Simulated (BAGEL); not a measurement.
**[CuH4O2]+ ([Cu(H2O)2]+) at HF/def2-SVPD (density fitting with qzvpp-jkfit)**

What is the vertical electron affinity of [CuH4O2]+ ([Cu(H2O)2]+) at HF/def2-SVPD (density fitting with qzvpp-jkfit)? 

The results are computed with BAGEL 1.2.2.

11 further runs of the same task are left out: 9 that didn't finish, 2 set aside as unsound or not needed.

## 1. The system as given

[CuH4O2]+ has 7 atoms, charge +1, and is taken as a singlet. SMILES: `[OH2]->[Cu+]<-[OH2]`. Geometry: a GFN2-xTB relaxation, a rough one for these elements and not checked as a minimum. This is one conformer, not always the lowest.

Bond lengths: Cu1–O2 1.917 Å, Cu1–O5 1.917 Å, O2–H3 0.966 Å, O2–H4 0.966 Å, O5–H6 0.966 Å, O5–H7 0.966 Å. Angles: O2–Cu1–O5 179.5°, Cu1–O2–H3 115.6°, Cu1–O2–H4 115.9°, Cu1–O5–H6 115.6°, Cu1–O5–H7 115.9°, H3–O2–H4 108.8°, H6–O5–H7 108.8°.

## 2. A single-point energy at HF/def2-SVPD (density fitting with qzvpp-jkfit)

Input file job.json:

```json
{ "bagel" : [

{
  "title" : "molecule",
  "basis" : "def2-svpd.json",
  "df_basis" : "qzvpp-jkfit",
  "angstrom" : true,
  "geometry" : [
    { "atom" : "Cu", "xyz" : [       0.002710,      -0.001390,       0.000160 ] },
    { "atom" : "O", "xyz" : [       0.009320,       0.001250,       1.916820 ] },
    { "atom" : "H", "xyz" : [      -0.534190,       0.681520,       2.335310 ] },
    { "atom" : "H", "xyz" : [       0.879380,      -0.002430,       2.335600 ] },
    { "atom" : "O", "xyz" : [      -0.018310,       0.002750,      -1.916770 ] },
    { "atom" : "H", "xyz" : [      -0.892850,      -0.035840,      -2.325130 ] },
    { "atom" : "H", "xyz" : [       0.553930,      -0.645860,      -2.346000 ] }
  ]
},

{
  "title" : "hf",
  "charge" : 1
},

{
  "title" : "print",
  "file" : "orbitals.molden",
  "orbitals" : true
}

]}
```

The basis set def2-SVPD is read from a file made from the Basis Set Exchange's data (not shown).

The run is started by

```bash
$ BAGEL_NUM_THREADS=1 BAGEL job.json > job.out
```

The program printed:

```text
* using 1 threads per process

  ===============================================================
  ===============================================================

  *** Geometry ***

  { "atom" : "Cu", "xyz" : [      0.005121,     -0.002627,      0.000302 ] },
  { "atom" : "O", "xyz" : [      0.017612,      0.002362,      3.622265 ] },
  { "atom" : "H", "xyz" : [     -1.009473,      1.287886,      4.413096 ] },
  { "atom" : "H", "xyz" : [      1.661787,     -0.004592,      4.413644 ] },
  { "atom" : "O", "xyz" : [     -0.034601,      0.005197,     -3.622170 ] },
  { "atom" : "H", "xyz" : [     -1.687242,     -0.067728,     -4.393859 ] },
  { "atom" : "H", "xyz" : [      1.046776,     -1.220499,     -4.433297 ] },

  Number of auxiliary basis functions:      490

  Since a DF basis is specified, we compute 2- and 3-index integrals:
    o Being stored without compression. Storage requirement is 0.049 GB

  Number of basis functions:      112
  Number of electrons      :       49

    * METHOD: MOLECULE                             0.24

  *** RHF ***

  === Nuclear Repulsion ===
   184.0922736133

      * DIIS with orbital gradients will be used.

  === RHF iteration (def2-svpd.json) ===
      0      -1789.86898920          0.02783853           0.08
      1      -1789.42402894          0.04283389           0.08
      2      -1790.47970253          0.00541792           0.08
      3      -1790.49342532          0.00150288           0.08
      4      -1790.49541951          0.00036858           0.08
      5      -1790.49555928          0.00007175           0.08
      6      -1790.49556632          0.00002247           0.08
      7      -1790.49556740          0.00000868           0.08
      8      -1790.49556765          0.00000400           0.08
      9      -1790.49556771          0.00000167           0.08
     10      -1790.49556772          0.00000061           0.08
     11      -1790.49556772          0.00000013           0.08
     12      -1790.49556772          0.00000003           0.08
     13      -1790.49556772          0.00000002           0.08
     14      -1790.49556772          0.00000001           0.08
    * SCF iteration converged.

    * Permanent dipole moment:
           (   -0.018026,     0.007929,     0.000054) a.u.

    * METHOD: HF                                   1.41

    * METHOD: PRINT                                0.02

  ===============================================================
```

Wall time 1.9 s (1 thread of Arm Neoverse V2, shared host); peak memory 0.15 GiB.

## 3. Doublet neutral CuH4O2

Input file calc.json:

```json
{ "bagel": [

{
  "title": "molecule",
  "basis": "def2-svpd.json",
  "df_basis": "qzvpp-jkfit",
  "angstrom": true,
  "geometry": [
    { "atom": "Cu", "xyz": [       0.002710,      -0.001390,       0.000160 ] },
    { "atom": "O", "xyz": [       0.009320,       0.001250,       1.916820 ] },
    { "atom": "H", "xyz": [      -0.534190,       0.681520,       2.335310 ] },
    { "atom": "H", "xyz": [       0.879380,      -0.002430,       2.335600 ] },
    { "atom": "O", "xyz": [      -0.018310,       0.002750,      -1.916770 ] },
    { "atom": "H", "xyz": [      -0.892850,      -0.035840,      -2.325130 ] },
    { "atom": "H", "xyz": [       0.553930,      -0.645860,      -2.346000 ] }
  ]
},

{
  "title": "uhf",
  "nopen": 1
},

{
  "title": "print",
  "file": "orbitals.molden",
  "orbitals": true
}

]}
```

The basis set def2-SVPD is read from a file made from the Basis Set Exchange's data (not shown).

The run is started by

```bash
$ BAGEL_NUM_THREADS=1 BAGEL calc.json > calc.out
```

The program printed:

```text
* using 1 threads per process

  ===============================================================
  ===============================================================

  *** Geometry ***

  { "atom" : "Cu", "xyz" : [      0.005121,     -0.002627,      0.000302 ] },
  { "atom" : "O", "xyz" : [      0.017612,      0.002362,      3.622265 ] },
  { "atom" : "H", "xyz" : [     -1.009473,      1.287886,      4.413096 ] },
  { "atom" : "H", "xyz" : [      1.661787,     -0.004592,      4.413644 ] },
  { "atom" : "O", "xyz" : [     -0.034601,      0.005197,     -3.622170 ] },
  { "atom" : "H", "xyz" : [     -1.687242,     -0.067728,     -4.393859 ] },
  { "atom" : "H", "xyz" : [      1.046776,     -1.220499,     -4.433297 ] },

  Number of auxiliary basis functions:      490

  Since a DF basis is specified, we compute 2- and 3-index integrals:
    o Being stored without compression. Storage requirement is 0.049 GB

  Number of basis functions:      112
  Number of electrons      :       49

    * METHOD: MOLECULE                             0.24

  *** Open-shell HF ***

  === Nuclear Repulsion ===
   184.0922736133

      * DIIS with orbital gradients will be used.

  === UHF iteration (def2-svpd.json) ===
      0      -1789.83992431          0.06073113           0.18
      1      -1763.85627011          0.25861007           0.20
      2      -1771.16276135          0.27664433           0.18
      3      -1787.42892019          0.11110248           0.20
      4      -1790.28673316          0.03413422           0.19
      5      -1790.56307309          0.01158109           0.20
      6      -1790.59629927          0.00683145           0.19
      7      -1790.61203194          0.00178702           0.19
      8      -1790.61394381          0.00098036           0.19
      9      -1790.61506051          0.00024413           0.20
     10      -1790.61518015          0.00007800           0.19
     11      -1790.61519282          0.00003854           0.19
     12      -1790.61519854          0.00001910           0.19
     13      -1790.61520095          0.00000805           0.19
     14      -1790.61520140          0.00000511           0.19
     15      -1790.61520168          0.00000296           0.19
     16      -1790.61520173          0.00000134           0.19
     17      -1790.61520174          0.00000064           0.19
     18      -1790.61520174          0.00000039           0.17
     19      -1790.61520174          0.00000028           0.17
     20      -1790.61520174          0.00000019           0.17
     21      -1790.61520174          0.00000012           0.17
     22      -1790.61520174          0.00000007           0.18
     23      -1790.61520174          0.00000003           0.18
     24      -1790.61520174          0.00000002           0.19
     25      -1790.61520174          0.00000002           0.19
     26      -1790.61520174          0.00000001           0.19
     27      -1790.61520174          0.00000001           0.18
    * SCF iteration converged.

    * S^2 (UHF) is 0.7556

    * Permanent dipole moment:
           (    0.032569,    -0.014568,     0.000465) a.u.

    * METHOD: UHF                                  5.44

    * METHOD: PRINT                                0.02

  ===============================================================
```

Run time: 6 s. Hardware: 1 thread of Arm Neoverse V2, shared host; peak memory 0.15 GiB.

## 4. Results

Level: HF/def2-SVPD (density fitting with qzvpp-jkfit).

| quantity | value |
| --- | --- |
| singlet [CuH4O2]+: total energy | -1790.49557 Eh |
| singlet [CuH4O2]+: HOMO energy | -17.15 eV |
| singlet [CuH4O2]+: LUMO energy | -3.16 eV |
| singlet [CuH4O2]+: HOMO–LUMO gap | 13.99 eV |
| doublet neutral CuH4O2: total energy | -1790.61520 Eh |
| doublet neutral CuH4O2: dipole moment | 0.09 D |
| doublet neutral CuH4O2: ⟨S²⟩ | 0.756 |
| vertical electron affinity (to the doublet neutral) | 3.255 eV |

In words: At fixed nuclei the extra electron is bound by 3.26 eV (75 kcal/mol).
